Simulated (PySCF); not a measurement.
# NiH₁₀O₅ (+2): ligand-field states, spin distribution, part 2 of 2

PySCF 2.14.0. Atoms count from 0. The steps go on from the part before.

### 6 Spin distribution: unrestricted DFT, spin states

The job: settings as JSON, then the geometry in Å.

```
{"job": {"kind": "spin", "xc": "B3LYP"}, "charge": 2, "metal": "Ni", "open_shell": "d8"}
Ni     0.000000     0.000000     0.000000
O      2.027107    -0.004111    -0.189265
H      2.394041    -0.677558    -0.781557
H      2.511212     0.814341    -0.373600
O     -1.936509     0.081109    -0.393518
H     -2.382829    -0.554143    -0.973075
H     -2.314288     0.954150    -0.580044
O      0.113129    -1.884044    -0.699868
H     -0.317748    -2.081044    -1.546096
H     -0.153726    -2.598182    -0.099886
O      0.027447     2.054143    -0.351777
H      0.597040     2.614036     0.196404
H      0.161745     2.358185    -1.261959
O      0.253793     0.404666     2.041153
H      1.150271     0.379762     2.405502
H     -0.179278     1.164519     2.456060
```

Method: unrestricted DFT energies of the spin multiplicities at one geometry, beside CASSCF and NEVPT2 of the metal shell.

Output:

```text
multiplicity 3
final grid: 122800 points
cycle   1  E = -1902.5982367149  dE = -5.496e-02  |g| = 6.755e-02  |ddm| = 4.422e-01
cycle   2  E = -1902.5975709772  dE =  6.657e-04  |g| = 1.117e-01  |ddm| = 9.059e-02
cycle   3  E = -1902.6003742064  dE = -2.803e-03  |g| = 2.052e-02  |ddm| = 4.681e-02
cycle   4  E = -1902.6006195783  dE = -2.454e-04  |g| = 1.425e-02  |ddm| = 2.295e-02
cycle   5  E = -1902.6008004962  dE = -1.809e-04  |g| = 5.570e-03  |ddm| = 1.792e-02
cycle   6  E = -1902.6009281173  dE = -1.276e-04  |g| = 2.993e-03  |ddm| = 2.328e-02
cycle   7  E = -1902.6009844342  dE = -5.632e-05  |g| = 1.582e-03  |ddm| = 1.855e-02
cycle   8  E = -1902.6010054923  dE = -2.106e-05  |g| = 1.355e-03  |ddm| = 8.428e-03
cycle   9  E = -1902.6010212284  dE = -1.574e-05  |g| = 1.222e-03  |ddm| = 7.440e-03
cycle  10  E = -1902.6010489555  dE = -2.773e-05  |g| = 7.663e-04  |ddm| = 1.776e-02
cycle  11  E = -1902.6010598793  dE = -1.092e-05  |g| = 5.464e-04  |ddm| = 1.058e-02
cycle  12  E = -1902.6010665838  dE = -6.705e-06  |g| = 3.716e-04  |ddm| = 1.066e-02
cycle  13  E = -1902.6010683208  dE = -1.737e-06  |g| = 2.761e-04  |ddm| = 5.420e-03
cycle  14  E = -1902.6010687464  dE = -4.256e-07  |g| = 1.403e-04  |ddm| = 2.609e-03
converged SCF energy = -1902.6010687464
multiplicity 1
final grid: 122800 points
cycle   1  E = -1902.5406937047  dE = -7.816e-02  |g| = 7.655e-02  |ddm| = 5.242e-01
cycle   2  E = -1902.5364016029  dE =  4.292e-03  |g| = 1.812e-01  |ddm| = 1.415e-01
cycle   3  E = -1902.5431182037  dE = -6.717e-03  |g| = 1.917e-02  |ddm| = 6.620e-02
cycle   4  E = -1902.5432114040  dE = -9.320e-05  |g| = 1.209e-02  |ddm| = 2.123e-02
cycle   5  E = -1902.5432588342  dE = -4.743e-05  |g| = 6.780e-03  |ddm| = 9.716e-03
cycle   6  E = -1902.5432768784  dE = -1.804e-05  |g| = 1.065e-03  |ddm| = 5.210e-03
cycle   7  E = -1902.5432827979  dE = -5.919e-06  |g| = 1.218e-03  |ddm| = 6.125e-03
cycle   8  E = -1902.5432854597  dE = -2.662e-06  |g| = 6.598e-04  |ddm| = 3.859e-03
cycle   9  E = -1902.5432868479  dE = -1.388e-06  |g| = 1.236e-04  |ddm| = 4.722e-03
cycle  10  E = -1902.5432869078  dE = -5.989e-08  |g| = 8.734e-05  |ddm| = 5.851e-04
converged SCF energy = -1902.5432869078
```

It took 20 s on 1 thread of AMD EPYC 9R45, shared host; peak memory 0.92 GiB.

### 7 Spin distribution: unrestricted DFT, spin states

Settings changed since step 6:

```diff
@@ -1,2 +1,2 @@
-{"job": {"kind": "spin", "xc": "B3LYP"}, "charge": 2, "metal": "Ni", "open_shell": "d8"}
+{"job": {"kind": "spin", "xc": "PBE0"}, "charge": 2, "metal": "Ni", "open_shell": "d8"}
 Ni     0.000000     0.000000     0.000000
```

With the program's defaults for keys left out, this is: unrestricted DFT energies of the spin multiplicities at one geometry, beside CASSCF and NEVPT2 of the metal shell.

Output:

```text
multiplicity 3
final grid: 122800 points
cycle   1  E = -1901.9136708212  dE = -4.174e-02  |g| = 5.111e-02  |ddm| = 3.550e-01
cycle   2  E = -1901.9145743552  dE = -9.035e-04  |g| = 6.402e-02  |ddm| = 6.402e-02
cycle   3  E = -1901.9153951359  dE = -8.208e-04  |g| = 2.003e-02  |ddm| = 2.712e-02
cycle   4  E = -1901.9158071335  dE = -4.120e-04  |g| = 8.525e-03  |ddm| = 2.872e-02
cycle   5  E = -1901.9159752019  dE = -1.681e-04  |g| = 5.563e-03  |ddm| = 1.806e-02
cycle   6  E = -1901.9161317086  dE = -1.565e-04  |g| = 3.495e-03  |ddm| = 2.570e-02
cycle   7  E = -1901.9161935186  dE = -6.181e-05  |g| = 1.859e-03  |ddm| = 1.752e-02
cycle   8  E = -1901.9162209852  dE = -2.747e-05  |g| = 1.550e-03  |ddm| = 8.961e-03
cycle   9  E = -1901.9162556808  dE = -3.470e-05  |g| = 1.295e-03  |ddm| = 1.392e-02
cycle  10  E = -1901.9162792973  dE = -2.362e-05  |g| = 1.045e-03  |ddm| = 1.221e-02
cycle  11  E = -1901.9163004051  dE = -2.111e-05  |g| = 7.322e-04  |ddm| = 1.521e-02
cycle  12  E = -1901.9163106212  dE = -1.022e-05  |g| = 5.143e-04  |ddm| = 1.107e-02
cycle  13  E = -1901.9163158755  dE = -5.254e-06  |g| = 2.611e-04  |ddm| = 9.775e-03
cycle  14  E = -1901.9163171932  dE = -1.318e-06  |g| = 1.340e-04  |ddm| = 5.814e-03
cycle  15  E = -1901.9163172963  dE = -1.032e-07  |g| = 1.053e-04  |ddm| = 1.014e-03
converged SCF energy = -1901.9163172963
multiplicity 1
final grid: 122800 points
cycle   1  E = -1901.8476654198  dE = -6.275e-02  |g| = 6.592e-02  |ddm| = 4.365e-01
cycle   2  E = -1901.8459453888  dE =  1.720e-03  |g| = 1.374e-01  |ddm| = 1.085e-01
cycle   3  E = -1901.8498263269  dE = -3.881e-03  |g| = 1.124e-02  |ddm| = 4.965e-02
cycle   4  E = -1901.8498735296  dE = -4.720e-05  |g| = 9.059e-03  |ddm| = 1.429e-02
cycle   5  E = -1901.8499029251  dE = -2.940e-05  |g| = 3.540e-03  |ddm| = 7.021e-03
cycle   6  E = -1901.8499107198  dE = -7.795e-06  |g| = 1.090e-03  |ddm| = 3.377e-03
cycle   7  E = -1901.8499192679  dE = -8.548e-06  |g| = 8.939e-04  |ddm| = 7.277e-03
cycle   8  E = -1901.8499239279  dE = -4.660e-06  |g| = 3.793e-04  |ddm| = 7.979e-03
cycle   9  E = -1901.8499243689  dE = -4.411e-07  |g| = 1.721e-04  |ddm| = 2.292e-03
converged SCF energy = -1901.8499243689
```

Run time: 20 s. Hardware: 1 thread of AMD EPYC 9R45, shared host; peak memory 0.92 GiB.

### 8 Ligand-field states: state-averaged CASSCF (basis x2c-TZVPall) in water

Settings changed since step 7:

```diff
@@ -1,2 +1,2 @@
-{"job": {"kind": "spin", "xc": "PBE0"}, "charge": 2, "metal": "Ni", "open_shell": "d8"}
+{"job": {"kind": "lf", "basis": "x2c-TZVPall", "nevpt": true, "solvent": "water"}, "charge": 2, "metal": "Ni", "open_shell": "d8"}
 Ni     0.000000     0.000000     0.000000
```

With the program's defaults for keys left out, this is: state-averaged CASSCF of the metal d shell, SC-NEVPT2 on the averaged canonical orbitals, state-interaction spin-orbit coupling.

Output:

```text
basis functions 263, electrons 76, active (8e, 5o)
stage 1: DIIS on the effective Fock matrix, level shift 0.30
cycle   1  E = -1898.8609391963  dE = -1.899e+03  max|g| = 6.142e-01
cycle   2  E = -1899.0590134847  dE = -1.981e-01  max|g| = 4.857e-01
cycle   3  E = -1899.2191070827  dE = -1.601e-01  max|g| = 7.699e-01
cycle   4  E = -1899.4464007817  dE = -2.273e-01  max|g| = 2.093e-01
cycle   5  E = -1899.4815404665  dE = -3.514e-02  max|g| = 4.234e-02
cycle   6  E = -1899.4646661453  dE =  1.687e-02  max|g| = 6.843e-02
cycle   7  E = -1899.4502511541  dE =  1.441e-02  max|g| = 9.376e-02
cycle   8  E = -1899.4462415388  dE =  4.010e-03  max|g| = 1.195e-01
cycle   9  E = -1899.4443633977  dE =  1.878e-03  max|g| = 1.186e-01
cycle  10  E = -1899.4413749938  dE =  2.988e-03  max|g| = 1.183e-01
cycle  11  E = -1899.4369817157  dE =  4.393e-03  max|g| = 1.147e-01
cycle  12  E = -1899.4239381806  dE =  1.304e-02  max|g| = 1.327e-01
cycle  13  E = -1899.3995639032  dE =  2.437e-02  max|g| = 1.389e-01
cycle  14  E = -1899.3745681714  dE =  2.500e-02  max|g| = 2.066e-01
cycle  15  E = -1899.3628715570  dE =  1.170e-02  max|g| = 2.033e-01
stage 2: quasi-Newton rotations from the point of smallest gradient
cycle  17  E = -1899.4901544397  dE = -8.614e-03  max|g| = 4.325e-02
cycle  18  E = -1899.4906912595  dE = -5.368e-04  max|g| = 2.200e-02
cycle  19  E = -1899.4909135450  dE = -2.223e-04  max|g| = 8.442e-04
cycle  20  E = -1899.4909159615  dE = -2.417e-06  max|g| = 3.836e-04
cycle  21  E = -1899.4909164800  dE = -5.184e-07  max|g| = 5.359e-05
cycle  22  E = -1899.4909164997  dE = -1.971e-08  max|g| = 2.112e-05
cycle  23  E = -1899.4909165013  dE = -1.633e-09  max|g| = 6.356e-06
converged average energy = -1899.4909165013

 mult deg   label        CASSCF/cm-1   NEVPT2/cm-1
   3   1   3F                  0.0           0.0
   3   1   3F               2336.5        2979.5
   3   1   3F               3127.0        3827.3
   3   1   3F               6433.8        7979.4
   3   1   3F               7482.9        9445.1
   3   1   3F               8770.4       11191.9
   3   1   3F               9332.5       11873.3
   1   1   1D              16122.4       13196.6
   1   1   1D              18066.1       16090.3
   1   1   1D              19961.7       18644.3
   1   1   1D              20487.0       19212.9
   3   1   3P              22630.3       21094.6
   1   1   1D              23871.1       23666.4
   3   1   3P              25952.1       24935.4
   1   1   1G              26428.5       25079.9
   3   1   3P              26862.9       26009.9
   1   1   1G              28884.3       28361.0
   1   1   1G              29752.6       29135.1
   1   1   1G              31129.9       30690.8
   1   1   1G              31344.7       31235.2
   1   1   1G              32667.2       32476.3
   1   1   1G              32966.6       32900.0
   1   1   1G              33773.1       33852.3
   1   1   1G              33914.4       34011.9
   1   1   1S              67549.8       60775.9

spin-orbit levels / cm-1
      0.00  x1  3F 0.95 3F 0.03
     35.50  x1  3F 0.96 3F 0.04
     59.62  x1  3F 0.97
   2873.33  x1  3F 0.81 3F 0.17
   2968.87  x1  3F 0.77 3F 0.21
   3252.73  x1  3F 0.95 3F 0.04
   4059.47  x1  3F 0.95
   4178.70  x1  3F 0.83 3F 0.15
   4332.61  x1  3F 0.76 3F 0.20 3F 0.04
   7886.96  x1  3F 0.88 3F 0.07
   8019.60  x1  3F 0.89 3F 0.07
   8160.68  x1  3F 0.95
   9450.63  x1  3F 0.87 3F 0.07 3F 0.04
   9520.22  x1  3F 0.79 3F 0.10 3F 0.06
   9774.85  x1  3F 0.93 3F 0.05
  11248.55  x1  3F 0.76 3F 0.19
  11290.14  x1  3F 0.72 3F 0.19 3F 0.06
  11594.19  x1  3F 0.89 3F 0.05
  12158.01  x1  3F 0.90 1D 0.05
  12398.54  x1  3F 0.75 3F 0.20
  12436.87  x1  3F 0.76 3F 0.18 3F 0.04
  13629.59  x1  1D 0.89 3F 0.05
  16400.24  x1  1D 0.95
  18760.37  x1  1D 0.93 3P 0.05
  19228.25  x1  1D 0.88 3P 0.10
  21312.94  x1  3P 0.98
  21442.33  x1  3P 0.94 1D 0.04
  21530.40  x1  3P 0.89 1D 0.10
  23413.04  x1  1D 0.76 3P 0.16 3P 0.07
  25119.60  x1  3P 0.73 1G 0.20 3P 0.03
```

Wall time 14 s (1 thread of AMD EPYC 9R45, shared host); peak memory 1.1 GiB.

From this job:

| quantity | value |
| --- | --- |
| spin-orbit constant ζ | 650 cm⁻¹ |

Powder susceptibility:

```
T (K)  χT (cm³ K/mol)  μ(eff)
    2           0.108    0.93
   20           0.973    2.79
  100           1.561    3.53
  300           1.660    3.64
```

### 9 Ligand-field states: state-averaged CASSCF (avg hs) in water

Settings changed since step 8:

```diff
@@ -1,2 +1,2 @@
-{"job": {"kind": "lf", "basis": "x2c-TZVPall", "nevpt": true, "solvent": "water"}, "charge": 2, "metal": "Ni", "open_shell": "d8"}
+{"job": {"kind": "lf", "basis": {"metal": "x2c-TZVPall", "ligand": "x2c-SVPall"}, "nevpt": true, "solvent": "water", "avg": "hs"}, "charge": 2, "metal": "Ni", "open_shell": "d8"}
 Ni     0.000000     0.000000     0.000000
```

Level: state-averaged CASSCF of the metal d shell, SC-NEVPT2 on the averaged canonical orbitals, state-interaction spin-orbit coupling.

Output:

```text
basis functions 168, electrons 76, active (8e, 5o)
stage 1: DIIS on the effective Fock matrix, level shift 0.30
cycle   1  E = -1898.4480239198  dE = -1.898e+03  max|g| = 4.704e-01
cycle   2  E = -1898.6495671483  dE = -2.015e-01  max|g| = 5.229e-01
cycle   3  E = -1898.8136484130  dE = -1.641e-01  max|g| = 7.481e-01
cycle   4  E = -1899.0132877965  dE = -1.996e-01  max|g| = 1.342e-01
cycle   5  E = -1899.0503776454  dE = -3.709e-02  max|g| = 4.362e-02
cycle   6  E = -1899.0492622144  dE =  1.115e-03  max|g| = 4.860e-02
cycle   7  E = -1899.0305240359  dE =  1.874e-02  max|g| = 7.080e-02
cycle   8  E = -1899.0167997686  dE =  1.372e-02  max|g| = 7.973e-02
cycle   9  E = -1899.0017877076  dE =  1.501e-02  max|g| = 9.025e-02
cycle  10  E = -1898.9700061923  dE =  3.178e-02  max|g| = 1.541e-01
cycle  11  E = -1898.7473716808  dE =  2.226e-01  max|g| = 2.577e-01
cycle  12  E = -1898.3947229324  dE =  3.526e-01  max|g| = 3.940e-01
cycle  13  E = -1898.1089150378  dE =  2.858e-01  max|g| = 6.341e-01
cycle  14  E = -1897.9188533263  dE =  1.901e-01  max|g| = 7.085e-01
cycle  15  E = -1897.7601088154  dE =  1.587e-01  max|g| = 7.363e-01
stage 2: quasi-Newton rotations from the point of smallest gradient
cycle  17  E = -1899.0601164827  dE = -9.739e-03  max|g| = 4.196e-02
cycle  18  E = -1899.0608297466  dE = -7.133e-04  max|g| = 2.164e-02
cycle  19  E = -1899.0610820302  dE = -2.523e-04  max|g| = 8.346e-04
cycle  20  E = -1899.0610845662  dE = -2.536e-06  max|g| = 5.730e-04
cycle  21  E = -1899.0610851418  dE = -5.756e-07  max|g| = 5.838e-05
cycle  22  E = -1899.0610851637  dE = -2.192e-08  max|g| = 1.280e-05
cycle  23  E = -1899.0610851651  dE = -1.435e-09  max|g| = 4.826e-06
converged average energy = -1899.0610851651

 mult deg   label        CASSCF/cm-1   NEVPT2/cm-1
   3   1   3F                  0.0           0.0
   3   1   3F               2358.5        2972.4
   3   1   3F               3156.4        3823.8
   3   1   3F               6509.2        7989.2
   3   1   3F               7569.4        9460.1
   3   1   3F               8867.1       11192.6
   3   1   3F               9441.7       11884.7
   1   1   1D              16210.2       13260.9
   1   1   1D              18149.2       16134.6
   1   1   1D              20057.9       18671.8
   1   1   1D              20589.0       19241.4
   3   1   3P              22765.1       21146.9
   1   1   1D              23997.5       23688.1
   3   1   3P              26071.4       24977.5
   1   1   1G              26587.9       25150.3
   3   1   3P              26966.3       26031.5
   1   1   1G              29044.7       28407.0
   1   1   1G              29894.3       29192.6
   1   1   1G              31264.9       30734.9
   1   1   1G              31500.3       31291.0
   1   1   1G              32810.6       32529.5
   1   1   1G              33120.7       32952.1
   1   1   1G              33884.4       33860.4
   1   1   1G              34031.5       34021.0
   1   1   1S              67794.5       60872.5

spin-orbit levels / cm-1
      0.00  x1  3F 0.95 3F 0.03
     35.48  x1  3F 0.96 3F 0.04
     59.86  x1  3F 0.97
   2867.31  x1  3F 0.81 3F 0.17
   2963.59  x1  3F 0.77 3F 0.21
   3246.94  x1  3F 0.95 3F 0.04
   4056.83  x1  3F 0.95
   4175.25  x1  3F 0.83 3F 0.15
   4329.73  x1  3F 0.76 3F 0.20 3F 0.04
   7898.00  x1  3F 0.88 3F 0.07
   8030.79  x1  3F 0.89 3F 0.07
   8171.51  x1  3F 0.95
   9464.91  x1  3F 0.87 3F 0.07 3F 0.04
   9534.69  x1  3F 0.79 3F 0.09 3F 0.06
   9790.57  x1  3F 0.93 3F 0.05
  11252.02  x1  3F 0.76 3F 0.19
  11294.29  x1  3F 0.73 3F 0.19 3F 0.07
  11598.72  x1  3F 0.89 3F 0.06
  12173.29  x1  3F 0.91 1D 0.05
  12410.22  x1  3F 0.75 3F 0.20
  12448.69  x1  3F 0.76 3F 0.18 3F 0.04
  13689.93  x1  1D 0.89 3F 0.05
  16445.74  x1  1D 0.95
  18788.54  x1  1D 0.93 3P 0.05
  19259.03  x1  1D 0.88 3P 0.10
  21366.19  x1  3P 0.98
  21495.55  x1  3P 0.94 1D 0.04
  21581.41  x1  3P 0.89 1D 0.10
  23436.69  x1  1D 0.76 3P 0.16 3P 0.07
  25165.51  x1  3P 0.81 1G 0.12 3P 0.04
```

Run time: 6.9 s. Hardware: 1 thread of AMD EPYC 9R45, shared host; peak memory 0.7 GiB.

From this job:

```
             quantity     value
spin-orbit constant ζ  652 cm⁻¹
```

Powder susceptibility:

| T (K) | χT (cm³ K/mol) | μ(eff) |
| --- | --- | --- |
| 2 | 0.108 | 0.93 |
| 20 | 0.974 | 2.79 |
| 100 | 1.564 | 3.54 |
| 300 | 1.663 | 3.65 |

### 10 The runs side by side

From the NEVPT2 states (cm⁻¹; the spread is that of the fitted one-electron ligand-field levels):

```
step            setting  ground state  next state  orbital spread  Racah B    ζ  μ(eff), 300 K
   3           as given            3F  3F at 3024            9026     1120  650           3.63
   8  basis x2c-TZVPall            3F  3F at 2980            8868     1116  650           3.64
   9             avg hs            3F  3F at 2972            8897     1118  652           3.65
```

### 11 Results

What follows sums up all 2 parts.

| quantity | value |
| --- | --- |
| point group | C1 |
| rotational constants (main isotopes) | 2.14, 2.03, 1.58 GHz |
| spin-orbit constant ζ (step 3, state-averaged CASSCF in water) | 650 cm⁻¹ |
| ground multiplicity, μ(eff) at 300 K (step 3, 5 donors at 1.98 to 2.10 Å) | 3, 3.63 μB |
| ground multiplicity, μ(eff) at 300 K (step 8, 5 donors at 1.98 to 2.10 Å) | 3, 3.64 μB |
| ground multiplicity, μ(eff) at 300 K (step 9, 5 donors at 1.98 to 2.10 Å) | 3, 3.65 μB |

The optimisation took 30 steps and gained 0.575 eV; among the close pairs (by a distance rule), Ni0–O13 changed most, from 1.993 to 2.096 Å. No frequency check was run at this level, so the end point may be a saddle. In step 3, χT goes from 0.11 at 2 K to 1.65 cm³ K/mol at 300 K, as higher levels fill or mix in.
